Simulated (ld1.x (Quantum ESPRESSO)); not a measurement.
# Pseudopotential generation for Te: ultrasoft, LDA (PW92)

Do these settings give a usable potential? It is generated, then checked for transferability, scattering, ghosts and hardness.

Method: ld1.x (Quantum ESPRESSO) 7.5, LDA (PW92), scalar-relativistic.

### Step 1. Settings

The settings as typed:

```json
{
 "element": "tellurium (Te, Z = 52)",
 "type": "ultrasoft",
 "frozen core": "[Kr] 4d10",
 "valence charge": "6",
 "reference configuration": "5s2 5p4",
 "partial waves": "5s (bound): rcut 1.75, rcutus 2.05 bohr; 5s channel at 3.5 Ry: rcut 1.75, rcutus 2.05 bohr; 5p (bound): rcut 2.05, rcutus 2.25 bohr; 5p channel at 1.3 Ry: rcut 2.05, rcutus 2.25 bohr; 5d channel at 0.05 Ry: rcut 1.55, rcutus 1.75 bohr; 5d channel at 1.05 Ry: rcut 1.55, rcutus 1.75 bohr",
 "local potential": "all-electron potential smoothed inside 1.60 bohr (lloc = -1)",
 "core correction": "not asked for",
 "augmentation charge": "PSQ, radius 1.60 bohr"
}
```

The nodes and maxima of the atom's own shells, from an earlier all-electron run, set the scale for the radii.

All-electron outer shells of the reference configuration (LDA (PW92), scalar-relativistic, ld1.x):

| shell | level (eV) | outermost node (bohr) | outermost maximum (bohr) |
| --- | --- | --- | --- |
| 4p | -114.20 | 0.38 | 0.74 |
| 4d | -41.70 | 0.36 | 0.81 |
| 5s | -15.36 | 0.91 | 1.77 |
| 5p | -6.11 | 1.00 | 2.17 |

### Step 2. Generation

Contents of Te.in:

```
 &input
   title='Te', zed=52., rel=1, dft='PW', iswitch=3,
   config='[Kr] 4d10 5s2 5p4 5d-2',
   nld=3, rlderiv=2.45, eminld=-3.0, emaxld=5.0, deld=0.02
 /
 &inputp
   pseudotype=3, tm=.true., lloc=-1, rcloc=1.60,
   nlcc=.false.,
   which_augfun='PSQ', rmatch_augfun=1.60,
   file_pseudopw='Te.UPF', file_wfcaegen='ae.wfc', file_wfcncgen='nc.wfc', file_beta='beta', file_chi='chi', file_wfcusgen='us.wfc'
 /
6
5S  1  0   2.00   0.00  1.75  2.05  0.0
5S  1  0   0.00   3.50  1.75  2.05  0.0
5P  2  1   4.00   0.00  2.05  2.25  0.0
5P  2  1   0.00   1.30  2.05  2.25  0.0
5D  3  2  -2.00   0.05  1.55  1.75  0.0
5D  3  2  -2.00   1.05  1.55  1.75  0.0
 &test
   configts(1)='5s2 5p4'
 /
```

The run is started by

```sh
$ ld1.x < Te.in > Te.out
```

Output in Te.out (without the banner and most projector matrices):

```text
     Program LD1 v.7.5
     --------------------------- All-electron run ----------------------------

     Te
     scalar relativistic calculation

     atomic number is 52.00
     dft =PW   lsd =0 sic =0 latt =0  beta=0.20 tr2=1.0E-14
     Exchange-correlation= PW
                           (   1   4   0   0   0   0   0)
     mesh =1245 r(mesh) =  99.36066 a.u. xmin = -7.00 dx = 0.01250
     1 Ry =  13.60569312 eV, c = 137.03599908

     n l     nl                  e(Ry)          e(Ha)          e(eV)
     1 0     1S 1( 2.00)     -2322.0749     -1161.0374    -31593.4379
     2 0     2S 1( 2.00)      -356.1607      -178.0804     -4845.8134
     2 1     2P 1( 6.00)      -319.9065      -159.9533     -4352.5498
     3 0     3S 1( 2.00)       -70.8393       -35.4197      -963.8184
     3 1     3P 1( 6.00)       -59.0535       -29.5268      -803.4642
     4 0     4S 1( 2.00)       -12.0534        -6.0267      -163.9953
     4 1     4P 1( 6.00)        -8.3933        -4.1967      -114.1969
     3 2     3D 1(10.00)       -41.1810       -20.5905      -560.2962
     4 2     4D 1(10.00)        -3.0649        -1.5325       -41.7006
     5 0     5S 1( 2.00)        -1.1288        -0.5644       -15.3576
     5 1     5P 1( 4.00)        -0.4492        -0.2246        -6.1111

     final scf error:  9.6E-15 reached in  36 iterations

     Etot =  -13577.696645 Ry,   -6788.848323 Ha, -184733.973871 eV

     Ekin =   14222.642565 Ry,    7111.321283 Ha,  193508.910144 eV
     Encl =  -32856.295653 Ry,  -16428.147827 Ha, -447032.675818 eV
     Eh   =    5395.634599 Ry,    2697.817299 Ha,   73411.348555 eV
     Exc  =    -339.678156 Ry,    -169.839078 Ha,   -4621.556751 eV

     normalization and overlap integrals

     s(1S/1S) =  1.000000  <r> =   0.0278  <r2> =    0.0010  r(max) =   0.0181
     s(2S/2S) =  1.000000  <r> =   0.1200  <r2> =    0.0170  r(max) =   0.1014
     s(2P/2P) =  1.000000  <r> =   0.1048  <r2> =    0.0134  r(max) =   0.0810
     s(3S/3S) =  1.000000  <r> =   0.3226  <r2> =    0.1190  r(max) =   0.2934
     s(3P/3P) =  1.000000  <r> =   0.3206  <r2> =    0.1192  r(max) =   0.2861
     s(4S/4S) =  1.000000  <r> =   0.7647  <r2> =    0.6613  r(max) =   0.7038
     s(4P/4P) =  1.000000  <r> =   0.8213  <r2> =    0.7700  r(max) =   0.7399
     s(3D/3D) =  1.000000  <r> =   0.2970  <r2> =    0.1045  r(max) =   0.2372
     s(4D/4D) =  1.000000  <r> =   0.9732  <r2> =    1.1146  r(max) =   0.8076
     s(5S/5S) =  1.000000  <r> =   2.0760  <r2> =    4.9007  r(max) =   1.7749
     s(5P/5P) =  1.000000  <r> =   2.6628  <r2> =    8.2316  r(max) =   2.1679

     ------------------------ End of All-electron run ------------------------

     --------------------- Generating US pseudopotential ---------------------

      Generating local potential from pseudized AE potential:
      Matching radius rcloc =   1.6000

      Local pseudo, rcloc= 1.606 Estimated cut-off energy=     9.68 Ry
      Wfc-us  5S rcutus= 2.062  Estimated cut-off energy=    11.08 Ry
      Wfc-us  5S rcutus= 2.062  Estimated cut-off energy=    22.07 Ry
      Wfc-us  5P rcutus= 2.223  Estimated cut-off energy=    15.24 Ry
      Wfc-us  5P rcutus= 2.223  Estimated cut-off energy=    19.23 Ry
      Wfc-us  5D rcutus= 1.731  Estimated cut-off energy=    71.85 Ry
      Wfc-us  5D rcutus= 1.731  Estimated cut-off energy=    33.24 Ry

     Q pseudized with Bessel functions
     Expected ecutrho=     170.8021 due to l1=  2   l2=  2

     ------------------- End of pseudopotential generation -------------------

     [... the all-electron block is printed once more ...]


     Computing logarithmic derivative in   2.44129
     Computing logarithmic derivative in   2.44129
     Computing the partial wave expansion
     R is outside the sphere for l=    0 j= 0.00
     R is outside the sphere for l=    0 j= 0.00
     R is outside the sphere for l=    1 j= 0.00
     R is outside the sphere for l=    1 j= 0.00
     R is outside the sphere for l=    2 j= 0.00
     R is outside the sphere for l=    2 j= 0.00

     ---------------------- Testing the pseudopotential ----------------------

     Te
     scalar relativistic calculation

     atomic number is 52.00   valence charge is  6.00
     dft =PW   lsd =0 sic =0 latt =0  beta=0.20 tr2=1.0E-14
     mesh =1245 r(mesh) =  99.36066 xmin = -7.00 dx = 0.01250

     n l     nl             e AE (Ry)        e PS (Ry)    De AE-PS (Ry)
     1 0     5S   1( 2.00)       -1.12876       -1.12877        0.00000
     2 1     5P   1( 4.00)       -0.44916       -0.44916        0.00000

     eps = 7.0E-16  iter =  6

     Etot =  -13577.696645 Ry,   -6788.848323 Ha, -184733.973871 eV
     Etotps =   -16.275824 Ry,      -8.137912 Ha,    -221.443865 eV

     Ekin =       5.215169 Ry,       2.607585 Ha,      70.955992 eV
     Encl =     -37.009572 Ry,     -18.504786 Ha,    -503.540875 eV
     Ehrt =      13.243291 Ry,       6.621646 Ha,     180.184159 eV
     Ecxc =      -3.355972 Ry,      -1.677986 Ha,     -45.660327 eV
     Epseu=       5.631259 Ry,       2.815630 Ha,      76.617185 eV

     ---------------------- End of pseudopotential test ----------------------
```

It took 2.1 s on 1 thread of Neoverse-V1, shared host. This counts the later configuration tests of the new file too.

Partial waves on a coarse radial grid (AE all-electron, PS pseudo):

```tsv
r (bohr)	5p AE	5p PS	5s AE	5s PS
0.113	-0.0296	0.0062	-0.1048	0.0897
0.225	0.2012	0.0243	0.2611	0.1773
0.338	0.0706	0.0538	0.0906	0.2635
0.450	-0.1535	0.0928	-0.2265	0.3455
0.563	-0.2913	0.1402	-0.3935	0.4237
0.675	-0.3096	0.1932	-0.3721	0.4959
0.788	-0.2393	0.2506	-0.2258	0.5626
0.900	-0.1206	0.3090	-0.0261	0.6218
1.013	0.0175	0.3676	0.1815	0.6741
1.125	0.1533	0.4234	0.3662	0.7181
1.238	0.2783	0.4758	0.5192	0.7542
1.350	0.3851	0.5228	0.6348	0.7816
1.463	0.4739	0.5645	0.7168	0.8007
1.575	0.5438	0.5995	0.7682	0.8112
1.688	0.5973	0.6285	0.7948	0.8133
1.800	0.6354	0.6507	0.8010	0.8070
1.913	0.6609	0.6669	0.7915	0.7925
2.025	0.6752	0.6768	0.7702	0.7702
2.138	0.6805	0.6806	0.7402	0.7402
2.250	0.6783	0.6783	0.7046	0.7046
2.363	0.6701	0.6701	0.6649	0.6649
2.475	0.6571	0.6571	0.6235	0.6235
2.588	0.6403	0.6403	0.5810	0.5810
2.700	0.6208	0.6208	0.5391	0.5391
2.813	0.5991	0.5991	0.4978	0.4978
2.925	0.5761	0.5761	0.4583	0.4583
```

### Step 3. Configuration tests

Contents of Te.test.in:

```
 &input
   title='Te', zed=52., rel=1, dft='PW', iswitch=2,
   config='[Kr] 4d10 5s2 5p4 5d-2'
 /
 &test
   file_pseudo='Te.UPF', nconf=10,
   configts(1)='5s2 5p4',
   configts(2)='5s2 5p3',
   configts(3)='5s2 5p2',
   configts(4)='5s2 5p1',
   configts(5)='5s2 5p3.5',
   configts(6)='5s0 5p6',
   configts(7)='5s1 5p4',
   configts(8)='5s1 5p5',
   configts(9)='5s2 5p4', lsdts(9)=1,
   configts(10)='5s2 5p3', lsdts(10)=1
 /
```

The run is started by

```sh
$ ld1.x < Te.test.in > Te.test.out
```

Te.test.out, the pseudopotential blocks:

```text
     ---------------------- Testing the pseudopotential ----------------------

     Te
     scalar relativistic calculation

     atomic number is 52.00   valence charge is  6.00
     dft =PW   lsd =0 sic =0 latt =0  beta=0.20 tr2=1.0E-14
     mesh =1245 r(mesh) =  99.36066 xmin = -7.00 dx = 0.01250

     n l     nl             e AE (Ry)        e PS (Ry)    De AE-PS (Ry)
     1 0     5S   1( 2.00)       -1.12876       -1.12877        0.00000
     2 1     5P   1( 4.00)       -0.44916       -0.44916        0.00000

     eps = 6.9E-16  iter =  6

     Etot =  -13577.696645 Ry,   -6788.848323 Ha, -184733.973871 eV
     Etotps =   -16.275824 Ry,      -8.137912 Ha,    -221.443865 eV

     Ekin =       5.215169 Ry,       2.607585 Ha,      70.955992 eV
     Encl =     -37.009572 Ry,     -18.504786 Ha,    -503.540874 eV
     Ehrt =      13.243291 Ry,       6.621646 Ha,     180.184159 eV
     Ecxc =      -3.355972 Ry,      -1.677986 Ha,     -45.660327 eV
     Epseu=       5.631259 Ry,       2.815630 Ha,      76.617185 eV

     ---------------------- End of pseudopotential test ----------------------

     ---------------------- Testing the pseudopotential ----------------------

     Te
     scalar relativistic calculation

     atomic number is 52.00   valence charge is  6.00
     dft =PW   lsd =0 sic =0 latt =0  beta=0.20 tr2=1.0E-14
     mesh =1245 r(mesh) =  99.36066 xmin = -7.00 dx = 0.01250

     n l     nl             e AE (Ry)        e PS (Ry)    De AE-PS (Ry)
     1 0     5S   1( 2.00)       -1.74434       -1.74434        0.00000
     2 1     5P   1( 3.00)       -1.02096       -1.02068       -0.00028

     eps = 4.6E-15  iter = 11

     Etot =  -13576.968285 Ry,   -6788.484143 Ha, -184724.064028 eV
     Etotps =   -15.547387 Ry,      -7.773693 Ha,    -211.532970 eV
     dEtot_ae =       0.728360 Ry
     dEtot_ps =       0.728437 Ry,   Delta E=      -0.000077 Ry

     Ekin =       4.810596 Ry,       2.405298 Ha,      65.451490 eV
     Encl =     -32.840582 Ry,     -16.420291 Ha,    -446.818878 eV
     Ehrt =       9.860512 Ry,       4.930256 Ha,     134.159106 eV
     Ecxc =      -2.837195 Ry,      -1.418597 Ha,     -38.602000 eV
     Epseu=       5.459282 Ry,       2.729641 Ha,      74.277313 eV

     ---------------------- End of pseudopotential test ----------------------

     ---------------------- Testing the pseudopotential ----------------------

     Te
     scalar relativistic calculation

     atomic number is 52.00   valence charge is  6.00
     dft =PW   lsd =0 sic =0 latt =0  beta=0.20 tr2=1.0E-14
     mesh =1245 r(mesh) =  99.36066 xmin = -7.00 dx = 0.01250

     n l     nl             e AE (Ry)        e PS (Ry)    De AE-PS (Ry)
     1 0     5S   1( 2.00)       -2.43060       -2.43032       -0.00028
     2 1     5P   1( 2.00)       -1.66013       -1.65907       -0.00106

     eps = 4.2E-15  iter = 18

     Etot =  -13575.632948 Ry,   -6787.816474 Ha, -184705.895845 eV
     Etotps =   -14.212297 Ry,      -7.106148 Ha,    -193.368151 eV
     dEtot_ae =       2.063697 Ry
     dEtot_ps =       2.063527 Ry,   Delta E=       0.000170 Ry

     Ekin =       4.138084 Ry,       2.069042 Ha,      56.301495 eV
     Encl =     -27.893148 Ry,     -13.946574 Ha,    -379.505609 eV
     Ehrt =       6.720569 Ry,       3.360285 Ha,      91.438001 eV
     Ecxc =      -2.257227 Ry,      -1.128613 Ha,     -30.711133 eV
     Epseu=       5.079425 Ry,       2.539712 Ha,      69.109096 eV

     ---------------------- End of pseudopotential test ----------------------

     ---------------------- Testing the pseudopotential ----------------------

     Te
     scalar relativistic calculation

     atomic number is 52.00   valence charge is  6.00
     dft =PW   lsd =0 sic =0 latt =0  beta=0.20 tr2=1.0E-14
     mesh =1245 r(mesh) =  99.36066 xmin = -7.00 dx = 0.01250

     n l     nl             e AE (Ry)        e PS (Ry)    De AE-PS (Ry)
     1 0     5S   1( 2.00)       -3.17060       -3.16850       -0.00209
     2 1     5P   1( 1.00)       -2.35084       -2.34748       -0.00336

     eps = 9.2E-15  iter = 15

     Etot =  -13573.631776 Ry,   -6786.815888 Ha, -184678.668514 eV
     Etotps =   -12.212579 Ry,      -6.106290 Ha,    -166.160603 eV
     dEtot_ae =       4.064869 Ry
     dEtot_ps =       4.063245 Ry,   Delta E=       0.001624 Ry

     Ekin =       3.188710 Ry,       1.594355 Ha,      43.384614 eV
     Encl =     -22.259387 Ry,     -11.129693 Ha,    -302.854386 eV
     Ehrt =       4.030043 Ry,       2.015022 Ha,      54.831529 eV
     Ecxc =      -1.650499 Ry,      -0.825250 Ha,     -22.456184 eV
     Epseu=       4.478553 Ry,       2.239277 Ha,      60.933824 eV

     ---------------------- End of pseudopotential test ----------------------

     ---------------------- Testing the pseudopotential ----------------------

     Te
     scalar relativistic calculation

     atomic number is 52.00   valence charge is  6.00
     dft =PW   lsd =0 sic =0 latt =0  beta=0.20 tr2=1.0E-14
     mesh =1245 r(mesh) =  99.36066 xmin = -7.00 dx = 0.01250

     n l     nl             e AE (Ry)        e PS (Ry)    De AE-PS (Ry)
     1 0     5S   1( 2.00)       -1.42623       -1.42624        0.00001
     2 1     5P   1( 3.50)       -0.72531       -0.72520       -0.00010

     eps = 5.0E-15  iter = 12

     Etot =  -13577.403996 Ry,   -6788.701998 Ha, -184729.992182 eV
     Etotps =   -15.983117 Ry,      -7.991559 Ha,    -217.461389 eV
     dEtot_ae =       0.292649 Ry
     dEtot_ps =       0.292707 Ry,   Delta E=      -0.000058 Ry

     Ekin =       5.045897 Ry,       2.522949 Ha,      68.652930 eV
     Encl =     -35.030020 Ry,     -17.515010 Ha,    -476.607703 eV
     Ehrt =      11.538316 Ry,       5.769158 Ha,     156.986786 eV
     Ecxc =      -3.106733 Ry,      -1.553366 Ha,     -42.269255 eV
     Epseu=       5.569423 Ry,       2.784711 Ha,      75.775854 eV

     ---------------------- End of pseudopotential test ----------------------
```


Excitation and ionisation energies from 5s2 5p4, with the error of the potential. The frozen-core shift comes from a second all-electron run, not shown, with the core orbitals held at their reference shape; it is that run's ΔE less the relaxed one.

```csv
valence configuration,charge,ΔE all-electron (eV),error AE − PS (meV),frozen-core shift (meV)
5s2 5p3,+1,9.910,-1.0,+7.0
5s2 5p2,+2,28.078,+2.3,+42
5s2 5p1,+3,55.305,+22,+145
5s2 5p3.5,+0.5,3.982,-0.8,+1.7
```

### Step 4. Logarithmic derivatives

Taken from the files of the generation run. The phase is arctan(r·u′/u) with u = r·R, unwrapped, with energies in Ry. A pole is an energy at which the radial function vanishes at the test radius. The pseudo phase is shifted by a multiple of π to meet the all-electron one at the reference energy. Levels narrower than the energy grid can be missing from the poles. Where the grid stepped over a known ghost or core level, its pole and its step of π were put in at the level's energy. Left out: d, where the overlap operator is not positive , so their phases aren't trusted. The last column is the largest difference on the grid between −1 and +1 Ry.

| channel | radius (bohr) | reference (Ry) | poles AE | poles PS | window around the reference with phases within 0.05 rad (Ry) | largest difference near zero (rad) |
| --- | --- | --- | --- | --- | --- | --- |
| s | 2.44 | -1.13 | 0.26 | -1.16, 0.26 | above -1.2 | 0.000 |
| p | 2.44 | -0.45 | 1.70 | 1.70 | below 4.4 | 0.000 |

Phases (rad) along the scan:

```tsv
E (Ry)	s AE	s PS	p AE	p PS
-3.00	1.202	4.343	1.273	1.273
-2.52	1.097	4.238	1.228	1.228
-2.04	0.856	3.995	1.157	1.156
-1.56	0.059	3.198	1.028	1.027
-1.08	-1.019	-1.019	0.735	0.734
-0.60	-1.369	-1.368	-0.065	-0.065
-0.12	-1.507	-1.506	-0.954	-0.954
0.36	-1.584	-1.584	-1.295	-1.295
0.84	-1.639	-1.639	-1.442	-1.442
1.32	-1.686	-1.686	-1.525	-1.525
1.80	-1.732	-1.732	-1.581	-1.581
2.28	-1.784	-1.784	-1.627	-1.627
2.76	-1.851	-1.851	-1.667	-1.668
3.24	-1.951	-1.951	-1.708	-1.711
3.72	-2.129	-2.129	-1.755	-1.763
4.20	-2.518	-2.518	-1.814	-1.840
4.68	-3.327	-3.329	-1.902	-2.007
```

### Step 5. Cutoff and ghost test in a Bessel basis

This step uses the generator's waves and projectors in a separate script. Basis: spherical Bessel functions vanishing at 20 bohr, q² up to the cutoff; potential fixed at the reference.

No cutoffs are read. The overlap operator is not positive in d (lowest eigenvalue -0.005), so the test is not defined there. Ghost test: ghost state, bound below the all-electron valence or empty levels of the same l: s at -15.8 eV (d not tested).

### Step 6. Results

| quantity | value |
| --- | --- |
| cutoffs | not determined |
| bound ghosts | s at -15.80 eV |
| largest test error (AE − PS) | +22 meV, for 5s2 5p1 (5 tests unsolved) |
| largest phase difference near zero energy, channels read | 0.000 rad |
| lowest eigenvalue of the overlap (Bessel basis) | -0.005 (d) |
| density cutoff estimated by the generator | 171 Ry |

A bound ghost (s) makes it unfit for use: electrons can fall into a state that the atom doesn't have. The overlap operator is not positive definite in d, so a plane-wave run would break down once the basis is large enough. By total energies transferability is good where solved: the largest error is 22 meV on 55.3 eV, for 5s2 5p1. Atomic tests can pass in spite of a ghost, since they solve only for the levels asked. The test run broke off, so later configurations gave nothing; the verdict rests on few tests. No cutoffs are read. Near zero energy the phases of the channels with partial waves that could be evaluated agree within 0.001 rad. The pseudo curves have a pole with no partner nearby in the atom's: s at -1.16 Ry. These are tests on the free atom; a crystal test is still owed.
